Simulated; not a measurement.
# Si2Se: a trial structure relaxed, part 2 of 3

Aim: relax Si2Se from this start, MgGa2 type (P6_3/mmc, No. 194), and see where it ends.

DFT PBE, scalar-relativistic, plane waves, PAW. Earlier steps stand in the parts before.

## Step 3: Rough relaxation on the coarse mesh

Contents of input.yaml:

```yaml
crystal:
  lattice:
    - [4.3711168009, 0.0, 0.0]
    - [-2.1855584005, 3.7854981925, 0.0]
    - [0.0, 0.0, 7.027200649]
  atoms:
    - { symbol: Si, position: [0.3333333333, 0.6666666667, 0.45] }
    - { symbol: Si, position: [0.6666666667, 0.3333333333, 0.95] }
    - { symbol: Si, position: [0.3333333333, 0.6666666667, 0.05] }
    - { symbol: Si, position: [0.6666666667, 0.3333333333, 0.55] }
    - { symbol: Se, position: [0.0, 0.0, 0.25] }
    - { symbol: Se, position: [0.0, 0.0, 0.75] }
basis:
  ecutwfc: 420
kpoints:
  mp_grid: { grid: [6, 6, 4] }
hamiltonian:
  xc: pbe
scf:
  occupations: { method: gaussian, width: 0.1 }
  lower_state_search: "off"
output:
  forces: true
  stress: true
  eigenvalues: true
relax:
  adjacent_minimum: "off"
  f_tol: 0.04
  max_steps: 70
  cell: { stress_tol: 0.4 }
```

Command:

```bash
$ dft run input.yaml --threads 1 --pin off --max-ram 2560MiB --backend cpu --events-out ev --progress --plain --runs-dir out
```

The program printed:

```text
Warning: RAYON_NUM_THREADS=1 ignored (pool sized by the plan → 1); use --threads N
Engine: dft, aarch64-unknown-linux-gnu
Pseudopotentials: kind: paw
Pseudopotential: Si, paw, valence charge 4, recommended cutoff 420 eV (normal), Si.paw
Pseudopotential: Se, paw, valence charge 16, recommended cutoff 420 eV (normal), Se.paw
Functional definition: PBE
  parameter kappa = 0.804
  parameter beta = 0.06672455060314922
  exchange = pbe_x(kappa = kappa, mu = beta*pi^2/3)
  correlation = pbe_c(beta = beta)
Crystal: 6 atoms, lattice volume = 116.278 Å³
Basis set: ecut = 420 eV, 2297 PW (Γ), exchange–correlation on 60×60×96 points (8 copies of the dense FFT grid, shifted against one another)
Bands: 30, of which v1, the nominal top of the filled ones, is band 24 counted from 1 (23 counted from 0)
Symmetry: 24 space group operations
Space group: P63/mmc (ITA 194), of the structure as read, at distance tolerance 4.9e-5 Å
k-points: 21 of 144
Non-local potential: Si, projectors of the file, l = 0: 2, l = 1: 2, l = 2: 2
Non-local potential: Se, projectors of the file, l = 0: 2, l = 1: 2, l = 2: 3, l = 3: 1
PAW form: soft (Blöchl's): semilocal exchange-correlation on the pseudo side does not see the compensation charge
PAW one-centre angular grid: Si, 110 points (default); XC on 64 Gauss nodes
PAW one-centre angular grid: Se, 590 points (default); XC on 64 Gauss nodes
Initial density: superposition of atomic densities (neutral atoms: chi_scale 0, normalization atom), corrected by the library's trained network
Initial wavefunctions: pseudopotential atomic-orbital guess
Functional: x = pbe(κ = 0.804, μ = 0.2195149727645171), c = pbe(β = 0.06672455060314922)
SCF iter   1: F=—  HF=-13479.047704 eV  |F-HF|=—  |Δ(HF+E_count)|=         —  Δρ=3.11e-3  dr2=1.93e-2  ethr=1.77e-3  ⟨swp⟩=5.7  Hψ=2737  notcnv=0
preconditioner: auto → Kerker (q_TF=auto, 2.354 Å⁻¹)  [metal: Δε(μ)=0.098 eV  Ē_g=7.805 eV  σ=0.100 eV  W_gap=0.49  n_scr=22 (ndim 8)  ℏωp=18.2 eV  f_vac=0.000  D(μ)=4.61/eV (n_scr^D=34)]
SCF iter   2: F=—  HF=-13479.044269 eV  |F-HF|=—  |Δ(HF+E_count)|=   3.44e-3  Δρ=1.73e-3  dr2=5.34e-3  ethr=4.03e-5  ⟨swp⟩=1.3  Hψ=805  notcnv=0
SCF iter   3: F=—  HF=-13479.043416 eV  |F-HF|=—  |Δ(HF+E_count)|=   8.53e-4  Δρ=4.15e-4  dr2=3.44e-4  ethr=1.11e-5  ⟨swp⟩=2.8  Hψ=1102  notcnv=0
SCF iter   4: F=—  HF=-13479.043307 eV  |F-HF|=—  |Δ(HF+E_count)|=   1.09e-4  Δρ=2.04e-4  dr2=5.30e-5  ethr=7.17e-7  ⟨swp⟩=2.0  Hψ=1108  notcnv=0
SCF iter   5: F=—  HF=-13479.043239 eV  |F-HF|=—  |Δ(HF+E_count)|=   6.77e-5  Δρ=5.27e-5  dr2=3.44e-6  ethr=1.11e-7  ⟨swp⟩=2.1  Hψ=891  notcnv=0
SCF iter   6: F=—  HF=-13479.043240 eV  |F-HF|=—  |Δ(HF+E_count)|=   1.50e-6  Δρ=1.14e-5  dr2=1.52e-7  ethr=7.16e-9  ⟨swp⟩=2.0  Hψ=899  notcnv=0
SCF iter   7: F=-13479.043241 eV  HF=-13479.043241 eV  |F-HF|=7.81e-9  |Δ(HF+E_count)|=   1.89e-7  Δρ=2.46e-6  dr2=1.10e-8  ethr=2.08e-10  ⟨swp⟩=7.1  Hψ=2532  notcnv=0
SCF 1 converged in 7 iterations: F = -13479.043241 eV  dr2 = 1.10e-8
relax step   1: F+E_penalty+E_count = -13479.04324069 eV  Δ(F+E_penalty+E_count) = +0.000e0 eV  max|allowed force component| = 3.742e-1 eV/Å  Δτ_max = 0.0000 Å  P = -5.782 GPa  Ω = 116.278 Å³  (7 SCF iters, dr2 threshold 1.00e-7 eV, accepted)
Crystal: 6 atoms, lattice volume = 107.689 Å³
Basis set: ecut = 420 eV, 2047 PW (Γ), exchange–correlation on 60×60×96 points (8 copies of the dense FFT grid, shifted against one another)
Initial density: handed on by an earlier stage of this run
Initial wavefunctions: those handed on with the density
iter 1 solved again at ethr=2.02e-4 eV; its pass at ethr=3.10e-3 eV (dr2=9.72e-2 eV) is discarded
SCF iter   1: F=—  HF=-13479.521336 eV  |F-HF|=—  |Δ(HF+E_count)|=         —  Δρ=6.79e-3  dr2=9.82e-2  ethr=2.02e-4  ⟨swp⟩=1.5  Hψ=3621  notcnv=0
preconditioner: auto → Kerker (q_TF=auto, 2.385 Å⁻¹)  [metal: Δε(μ)=0.024 eV  Ē_g=8.317 eV  σ=0.100 eV  W_gap=0.14  n_scr=22 (ndim 8)  ℏωp=18.9 eV  f_vac=0.000  D(μ)=4.60/eV (n_scr^D=36)]
SCF iter   2: F=—  HF=-13479.501443 eV  |F-HF|=—  |Δ(HF+E_count)|=   1.99e-2  Δρ=3.87e-3  dr2=2.98e-2  ethr=2.02e-4  ⟨swp⟩=1.1  Hψ=635  notcnv=0
SCF iter   3: F=—  HF=-13479.494516 eV  |F-HF|=—  |Δ(HF+E_count)|=   6.93e-3  Δρ=9.31e-4  dr2=1.23e-3  ethr=6.20e-5  ⟨swp⟩=2.3  Hψ=1026  notcnv=0
SCF iter   4: F=—  HF=-13479.493975 eV  |F-HF|=—  |Δ(HF+E_count)|=   5.41e-4  Δρ=5.40e-4  dr2=4.01e-4  ethr=2.56e-6  ⟨swp⟩=2.0  Hψ=1140  notcnv=0
SCF iter   5: F=—  HF=-13479.493985 eV  |F-HF|=—  |Δ(HF+E_count)|=   1.05e-5  Δρ=1.42e-4  dr2=3.48e-5  ethr=8.35e-7  ⟨swp⟩=2.4  Hψ=914  notcnv=0
SCF iter   6: F=—  HF=-13479.494000 eV  |F-HF|=—  |Δ(HF+E_count)|=   1.45e-5  Δρ=3.57e-5  dr2=2.26e-6  ethr=7.25e-8  ⟨swp⟩=2.0  Hψ=927  notcnv=0
SCF iter   7: F=-13479.494001 eV  HF=-13479.494001 eV  |F-HF|=5.36e-8  |Δ(HF+E_count)|=   1.63e-6  Δρ=9.22e-6  dr2=1.59e-7  ethr=1.25e-9  ⟨swp⟩=6.5  Hψ=2908  notcnv=0
the search or the solves at the SCF's close seem to have found levels that the self-consistency loop had missed (the run counts 1). By its estimate they hold under 1e-12 electrons; where the run keeps them, the occupations were computed again with them
SCF 2 converged in 7 iterations: F = -13479.494001 eV  dr2 = 1.59e-7
relax step   2: F+E_penalty+E_count = -13479.49400150 eV  Δ(F+E_penalty+E_count) = -4.508e-1 eV  max|allowed force component| = 1.486e-1 eV/Å  Δτ_max = 0.0779 Å  P = -0.183 GPa  Ω = 107.689 Å³  energy of the carried Pulay correction = +9.038e-4 eV  (7 SCF iters, dr2 threshold 6.00e-7 eV, accepted)
Crystal: 6 atoms, lattice volume = 108.014 Å³
Basis set: ecut = 420 eV, 2089 PW (Γ), exchange–correlation on 60×60×96 points (8 copies of the dense FFT grid, shifted against one another)
iter 1 solved again at ethr=1.78e-5 eV; its pass at ethr=3.10e-3 eV (dr2=8.53e-3 eV) is discarded
SCF iter   1: F=—  HF=-13479.509374 eV  |F-HF|=—  |Δ(HF+E_count)|=         —  Δρ=2.39e-3  dr2=8.85e-3  ethr=1.78e-5  ⟨swp⟩=2.0  Hψ=3920  notcnv=0
preconditioner: auto → Kerker (q_TF=auto, 2.383 Å⁻¹)  [metal: Δε(μ)=0.064 eV  Ē_g=8.398 eV  σ=0.100 eV  W_gap=0.35  n_scr=22 (ndim 8)  ℏωp=18.9 eV  f_vac=0.000  D(μ)=3.70/eV (n_scr^D=34)]
SCF iter   2: F=—  HF=-13479.507999 eV  |F-HF|=—  |Δ(HF+E_count)|=   1.38e-3  Δρ=1.46e-3  dr2=3.43e-3  ethr=1.78e-5  ⟨swp⟩=1.0  Hψ=630  notcnv=0
SCF iter   3: F=—  HF=-13479.507378 eV  |F-HF|=—  |Δ(HF+E_count)|=   6.20e-4  Δρ=2.44e-4  dr2=8.23e-5  ethr=7.15e-6  ⟨swp⟩=2.0  Hψ=878  notcnv=0
SCF iter   4: F=—  HF=-13479.507342 eV  |F-HF|=—  |Δ(HF+E_count)|=   3.59e-5  Δρ=8.93e-5  dr2=1.53e-5  ethr=1.72e-7  ⟨swp⟩=2.0  Hψ=904  notcnv=0
SCF iter   5: F=—  HF=-13479.507340 eV  |F-HF|=—  |Δ(HF+E_count)|=   2.53e-6  Δρ=2.95e-5  dr2=1.93e-6  ethr=3.19e-8  ⟨swp⟩=2.4  Hψ=1077  notcnv=0
SCF iter   6: F=-13479.507339 eV  HF=-13479.507340 eV  |F-HF|=1.37e-7  |Δ(HF+E_count)|=   3.27e-7  Δρ=9.71e-6  dr2=1.75e-7  ethr=1.25e-9  ⟨swp⟩=7.3  Hψ=3153  notcnv=0
the search or the solves at the SCF's close seem to have found levels that the self-consistency loop had missed (the run counts 1). By its estimate they hold under 1e-12 electrons; where the run keeps them, the occupations were computed again with them
SCF 3 converged in 6 iterations: F = -13479.507339 eV  dr2 = 1.75e-7
relax step   3: F+E_penalty+E_count = -13479.50733944 eV  Δ(F+E_penalty+E_count) = -1.334e-2 eV  max|allowed force component| = 2.629e-1 eV/Å  Δτ_max = 0.0468 Å  P = +0.495 GPa  Ω = 108.014 Å³  energy of the carried Pulay correction = +8.684e-4 eV  (6 SCF iters, dr2 threshold 6.00e-7 eV, accepted)
[... from here on, the SCF cycles and remarks between the steps are left out ...]
relax step   4: F+E_penalty+E_count = -13479.52737124 eV  Δ(F+E_penalty+E_count) = -2.003e-2 eV  max|allowed force component| = 7.346e-2 eV/Å  Δτ_max = 0.0260 Å  P = -0.207 GPa  Ω = 108.421 Å³  energy of the carried Pulay correction = +8.241e-4 eV  (6 SCF iters, dr2 threshold 6.00e-7 eV, accepted)
relax step   5: F+E_penalty+E_count = -13479.53744982 eV  Δ(F+E_penalty+E_count) = -1.008e-2 eV  max|allowed force component| = 1.140e-1 eV/Å  Δτ_max = 0.0119 Å  P = -0.286 GPa  Ω = 108.684 Å³  energy of the carried Pulay correction = +7.956e-4 eV  (5 SCF iters, dr2 threshold 6.00e-7 eV, accepted)
relax step   6: F+E_penalty+E_count = -13479.57843949 eV  Δ(F+E_penalty+E_count) = -4.099e-2 eV  max|allowed force component| = 2.268e-2 eV/Å  Δτ_max = 0.0502 Å  P = +0.516 GPa  Ω = 108.593 Å³  energy of the carried Pulay correction = +8.055e-4 eV  (7 SCF iters, dr2 threshold 6.00e-7 eV, accepted)
relax step   7: F+E_penalty+E_count = -13479.62251520 eV  Δ(F+E_penalty+E_count) = -4.408e-2 eV  max|allowed force component| = 1.246e-1 eV/Å  Δτ_max = 0.0615 Å  P = +0.672 GPa  Ω = 110.592 Å³  energy of the carried Pulay correction = +5.907e-4 eV  (6 SCF iters, dr2 threshold 6.00e-7 eV, accepted)
relax step   8: F+E_penalty+E_count = -13479.66601580 eV  Δ(F+E_penalty+E_count) = -4.350e-2 eV  max|allowed force component| = 2.284e-1 eV/Å  Δτ_max = 0.0140 Å  P = -0.137 GPa  Ω = 112.872 Å³  energy of the carried Pulay correction = +3.503e-4 eV  (7 SCF iters, dr2 threshold 6.00e-7 eV, accepted)
relax step   9: F+E_penalty+E_count = -13479.75617449 eV  Δ(F+E_penalty+E_count) = -9.016e-2 eV  max|allowed force component| = 2.049e-2 eV/Å  Δτ_max = 0.0367 Å  P = -0.751 GPa  Ω = 113.591 Å³  energy of the carried Pulay correction = +2.755e-4 eV  (7 SCF iters, dr2 threshold 6.00e-7 eV, accepted)
relax step  10: F+E_penalty+E_count = -13479.80156142 eV  Δ(F+E_penalty+E_count) = -4.539e-2 eV  max|allowed force component| = 3.741e-1 eV/Å  Δτ_max = 0.0048 Å  P = +0.929 GPa  Ω = 111.206 Å³  energy of the carried Pulay correction = +5.254e-4 eV  (7 SCF iters, dr2 threshold 6.00e-7 eV, accepted)
relax step  11: F+E_penalty+E_count = -13479.89369466 eV  Δ(F+E_penalty+E_count) = -9.213e-2 eV  max|allowed force component| = 8.129e-5 eV/Å  Δτ_max = 0.0702 Å  P = -0.275 GPa  Ω = 110.193 Å³  energy of the carried Pulay correction = +6.332e-4 eV  (7 SCF iters, dr2 threshold 6.00e-7 eV, accepted)
relax step  12: F+E_penalty+E_count = -13479.89511863 eV  Δ(F+E_penalty+E_count) = -1.424e-3 eV  max|allowed force component| = 1.499e-1 eV/Å  Δτ_max = 0.0340 Å  P = +0.212 GPa  Ω = 107.635 Å³  energy of the carried Pulay correction = +9.098e-4 eV  (6 SCF iters, dr2 threshold 6.00e-7 eV, accepted)
relax step  13: F+E_penalty+E_count = -13479.91985404 eV  Δ(F+E_penalty+E_count) = -2.474e-2 eV  max|allowed force component| = 1.579e-1 eV/Å  Δτ_max = 0.0285 Å  P = -0.086 GPa  Ω = 109.566 Å³  energy of the carried Pulay correction = +7.004e-4 eV  (6 SCF iters, dr2 threshold 6.00e-7 eV, accepted)
relax step  14: F+E_penalty+E_count = -13479.92731751 eV  Δ(F+E_penalty+E_count) = -7.463e-3 eV  max|allowed force component| = 4.043e-2 eV/Å  Δτ_max = 0.0144 Å  P = +0.017 GPa  Ω = 108.971 Å³  energy of the carried Pulay correction = +7.646e-4 eV  (6 SCF iters, dr2 threshold 6.00e-7 eV, accepted)
relax step  15: F+E_penalty+E_count = -13479.92792970 eV  Δ(F+E_penalty+E_count) = -6.122e-4 eV  max|allowed force component| = 1.199e-2 eV/Å  Δτ_max = 0.0012 Å  P = +0.017 GPa  Ω = 108.861 Å³  energy of the carried Pulay correction = +7.764e-4 eV  (6 SCF iters, dr2 threshold 6.00e-7 eV, accepted)
relax step  16: F+E_penalty+E_count = -13480.03482014 eV  Δ(F+E_penalty+E_count) = -1.069e-1 eV  max|allowed force component| = 1.852e-2 eV/Å  Δτ_max = 0.0000 Å  P = +0.876 GPa  Ω = 108.861 Å³  stress off target by 2.27e0 GPa  SCF on the basis re-selected at this cell (its energy is not comparable with the rows above)  (7 SCF iters)
relax step  17: F+E_penalty+E_count = -13480.04354948 eV  Δ(F+E_penalty+E_count) = -8.729e-3 eV  max|allowed force component| = 3.767e-2 eV/Å  Δτ_max = 0.0041 Å  P = -0.204 GPa  Ω = 109.923 Å³  energy of the carried Pulay correction = -1.234e-4 eV  (6 SCF iters, dr2 threshold 6.00e-7 eV, accepted)
Basis set: ecut = 420 eV, 2085 PW (Γ), exchange–correlation on 50×50×144 points (8 copies of the dense FFT grid, shifted against one another)
iter 1 solved again at ethr=1.30e-7 eV; its pass at ethr=3.10e-3 eV (dr2=6.26e-5 eV) is discarded
SCF iter   1: F=—  HF=-13480.042732 eV  |F-HF|=—  |Δ(HF+E_count)|=         —  Δρ=3.49e-4  dr2=2.79e-6  ethr=1.30e-7  ⟨swp⟩=3.0  Hψ=4341  notcnv=0
preconditioner: auto → Resta (q_TF=auto, 2.376 Å⁻¹)  ε∞=6.1  [insulator: Δε(μ)=0.295 eV  Ē_g=8.308 eV  σ=0.100 eV  W_gap=0.92  n_scr=24 (ndim 8)  ℏωp=18.7 eV  f_vac=0.000  D(μ)=0.43/eV (n_scr^D=2)  ε∞_Penn≈6.1]
SCF iter   2: F=—  HF=-13480.043444 eV  |F-HF|=—  |Δ(HF+E_count)|=   7.12e-4  Δρ=1.76e-4  dr2=7.15e-7  ethr=5.81e-9  ⟨swp⟩=1.5  Hψ=669  notcnv=0
SCF iter   3: F=—  HF=-13480.043681 eV  |F-HF|=—  |Δ(HF+E_count)|=   2.38e-4  Δρ=1.40e-6  dr2=6.87e-10  ethr=8.00e-12  ⟨swp⟩=5.1  Hψ=2870  notcnv=0
iter 4 did not close the SCF: its close was put off for the readings that it lacked (scf_convergence_deferred on its scf_iter line)
SCF iter   4: F=-13480.043681 eV  HF=-13480.043681 eV  |F-HF|=2.04e-10  |Δ(HF+E_count)|=   1.08e-8  Δρ=4.08e-7  dr2=2.08e-10  ethr=1.43e-12  ⟨swp⟩=2.0  Hψ=1121  notcnv=0
iter 5 did not close the SCF: its close was put off for the readings that it lacked (scf_convergence_deferred on its scf_iter line)
SCF iter   5: F=-13480.043681 eV  HF=-13480.043681 eV  |F-HF|=5.82e-11  |Δ(HF+E_count)|=  2.04e-10  Δρ=1.93e-7  dr2=6.27e-11  ethr=1.00e-12  ⟨swp⟩=2.3  Hψ=1115  notcnv=0
SCF iter   6: F=-13480.043681 eV  HF=-13480.043681 eV  |F-HF|=0.00e0  |Δ(HF+E_count)|=  6.73e-11  Δρ=5.71e-8  dr2=5.90e-12  ethr=1.00e-12  ⟨swp⟩=2.0  Hψ=1715  notcnv=0
SCF 18 converged in 6 iterations: F = -13480.043681 eV  dr2 = 5.90e-12
relax step  18: F+E_penalty+E_count = -13480.04368143 eV  Δ(F+E_penalty+E_count) = -1.319e-4 eV  max|allowed force component| = 3.769e-2 eV/Å  Δτ_max = 0.0000 Å  P = -0.203 GPa  Ω = 109.923 Å³  stress off target by 2.32e-1 GPa  SCF on the basis re-selected at this cell (its energy is not comparable with the rows above)  (6 SCF iters)
basis re-selected at this cell: Δ(F+E_penalty+E_count) = -1.319e-4 eV, ΔP = +0.001 GPa vs the last step (what re-selecting the basis moved, of the pressure what is left beyond the Pulay correction that the steps carried, after the strain that the cell walked since its last selection, with what the two solves' SCF thresholds leave and, on support functions, any second-order correction that the steps lacked; it is no measure of the basis error at this ecutwfc). The dense FFT grid was sized anew with the basis: this SCF ran on 25×25×72 points, the steps before it on 25×25×64, so part of this shift can come from that change (see relax.cell in the input reference). This SCF's stress stands 2.32e-1 GPa from its target on what of the cell is left free (relax.cell.stress_tol is 4.00e-1 GPa) and its largest allowed force component is 3.77e-2 eV/Å (relax.f_tol is 4.00e-2 eV/Å): within both
SCF converged after 6 iterations
Free energy (F): -13480.043681 eV
Harris-Foulkes:  -13480.043681 eV  (|F-HF|=0.00e0)
Internal energy: -13480.041544 eV  (E = F + TS)
E sigma→0 (E₀):  -13480.042613 eV
Entropy (-TS):   -0.002137 eV (-0.356 meV/atom)
Fermi energy:    9.397025 eV
--- Per-component energies (eV) ---
  E_band       = -685.732031
  E_kinetic    = 395.137181
  E_local      = -5378.641444  (includes V_loc(G=0)·N_el)
  E_nonlocal   = -1086.729351
  E_hartree    = 2670.663213
  E_xc         = -429.265339
  E_vxc        = -383.565036  (∫ρ·V_xc dr)
  E_paw        = -5873.315174  (= ΣΔE_a)
  E_vpaw       = 426.741367  (= ΣTr[D̂ρ^β])
  E_aug_tail   = -0.001231  (compensation charges beyond the density's cutoff)
  E_ewald      = -3777.889399
  E_smearing   = -0.002137  (= −TS)
  E_closure    = -0.000000  (closes the sum)
  Σ components = -13480.043681   (vs F -13480.043681, Δ=0.00e0)
--- Forces (eV/Å), atoms counted from 1 ---
  atom   1  Si     0.00000000    -0.00000000     0.03769361
  atom   2  Si     0.00000000     0.00000000     0.03769361
  atom   3  Si     0.00000000    -0.00000000    -0.03769361
  atom   4  Si     0.00000000     0.00000000    -0.03769361
  atom   5  Se     0.00000000    -0.00000000     0.00000000
  atom   6  Se    -0.00000000     0.00000000     0.00000000
  max |Σ_I F_I| component: 1.09e-16 eV/Å
--- Stress (GPa, compression-positive) ---
       -0.231811      -0.000000       0.000000
       -0.000000      -0.231811       0.000000
        0.000000       0.000000      -0.144054
  P = ⅓ Tr σ = -0.2026 GPa (-2.026 kbar)
--- Band table (eV; the first three rows and the last of 21) ---
  k-point 0: bands = ["-39.0949", "-39.0949", "-39.0843", "-39.0843", "-39.0843", "-39.0843", "-39.0581", "-39.0581", "-39.0581", "-39.0581", "-5.7369", "-5.2571", "-2.3166", "-0.2086", "2.3496", "7.1411", "7.1885", "7.7278", "7.7278", "7.9106", "7.9106", "9.7518", "9.7518", "9.7849", "9.7849", "10.5207", "12.4748", "12.4748", "12.5030", "13.0067"]
  k-point 1: bands = ["-39.0949", "-39.0949", "-39.0843", "-39.0843", "-39.0843", "-39.0843", "-39.0581", "-39.0581", "-39.0581", "-39.0581", "-5.6804", "-5.3460", "-2.0751", "-0.6706", "2.9711", "5.6916", "7.7540", "7.7540", "7.8835", "7.8835", "8.5214", "9.7451", "9.7451", "9.7703", "9.7703", "10.2966", "12.5997", "12.6715", "12.6715", "13.0840"]
  k-point 2: bands = ["-39.0949", "-39.0949", "-39.0843", "-39.0843", "-39.0843", "-39.0843", "-39.0581", "-39.0581", "-39.0581", "-39.0581", "-5.5285", "-5.5285", "-1.4533", "-1.4533", "4.2374", "4.2374", "7.8183", "7.8183", "7.8183", "7.8183", "9.6120", "9.6120", "9.7474", "9.7474", "9.7474", "9.7474", "12.9198", "12.9198", "13.1662", "13.1662"]
  k-point 20: bands = ["-39.0942", "-39.0942", "-39.0846", "-39.0846", "-39.0846", "-39.0846", "-39.0575", "-39.0575", "-39.0574", "-39.0574", "-3.8858", "-3.8858", "0.9086", "0.9086", "1.6590", "1.6590", "3.9576", "3.9576", "4.6532", "4.6532", "4.9224", "4.9224", "8.4778", "8.4778", "9.6070", "9.6070", "11.4754", "11.4754", "15.2254", "15.2254"]
--- Relaxed structure (16 steps of the walk, 16 accepted, 2 SCFs on fresh bases) ---
  F+E_penalty+E_count = -13480.04368143 eV   max|allowed force component| = 3.769e-2 eV/Å   (the final SCF, on the basis selected at the relaxed cell)
  cell:  # Å, volume = 109.9228 Å³
    - [3.629844731223309, 2.3972011076935836e-11, 0.0]
    - [-1.814922365632415, 3.143537749020498, 0.0]
    - [0.0, 0.0, 9.633429283298362]
  atoms:
    - { symbol: Si, position: [0.3333333333333334, 0.6666666666666667, 0.4364268608486668] }
    - { symbol: Si, position: [0.6666666666666667, 0.33333333333333337, 0.9364268608486666] }
    - { symbol: Si, position: [0.3333333333333334, 0.6666666666666667, 0.06357313915133324] }
    - { symbol: Si, position: [0.6666666666666667, 0.33333333333333337, 0.5635731391513331] }
    - { symbol: Se, position: [2.5886043560531123e-32, 7.501637657871343e-32, 0.25] }
    - { symbol: Se, position: [-2.80054216271462e-32, -7.459452539002321e-32, 0.7499999999999999] }
```

It took 82 s on 1 thread of Arm Neoverse V2, shared host; peak memory 0.39 GiB.

Relaxation path:

```
step  E - E(step 1) (eV/cell)  largest force component (eV/Å)  pressure (GPa)  volume (Å³)
   1                   0.0000                          0.3742           -5.78       116.28
   2                  -0.4508                          0.1486           -0.18       107.69
   3                  -0.4641                          0.2629            0.49       108.01
   4                  -0.4841                          0.0735           -0.21       108.42
   5                  -0.4942                          0.1140           -0.29       108.68
   6                  -0.5352                          0.0227            0.52       108.59
   7                  -0.5793                          0.1246            0.67       110.59
   8                  -0.6228                          0.2284           -0.14       112.87
   9                  -0.7129                          0.0205           -0.75       113.59
  10                  -0.7583                          0.3741            0.93       111.21
  11                  -0.8505                          0.0001           -0.28       110.19
  12                  -0.8519                          0.1499            0.21       107.63
  13                  -0.8766                          0.1579           -0.09       109.57
  14                  -0.8841                          0.0404            0.02       108.97
  15                  -0.8847                          0.0120            0.02       108.86
  16                  -0.9916                          0.0185            0.88       108.86
  17                  -1.0003                          0.0377           -0.20       109.92
  18                  -1.0004                          0.0377           -0.20       109.92
```

Step 1 is the start. Steps 16, 18 each repeat the geometry before them on a plane-wave basis chosen anew, so the energy can jump there without any move.

|  | before | after | change |
| --- | --- | --- | --- |
| a (Å) | 4.371 | 3.630 | -17.0 % |
| b (Å) | 4.371 | 3.630 | -17.0 % |
| c (Å) | 7.027 | 9.633 | +37.1 % |
| volume (Å³/atom) | 19.38 | 18.32 | -5.5 % |
| shortest distance (Å) | 2.620 | 2.427 | -7.3 % |
| space group (0.01 Å) | P6_3/mmc | P6_3/mmc | same |

The run keeps the 24 symmetry operations of the start, so it could not have lowered the symmetry.

(Continued in part 3 of 3.)
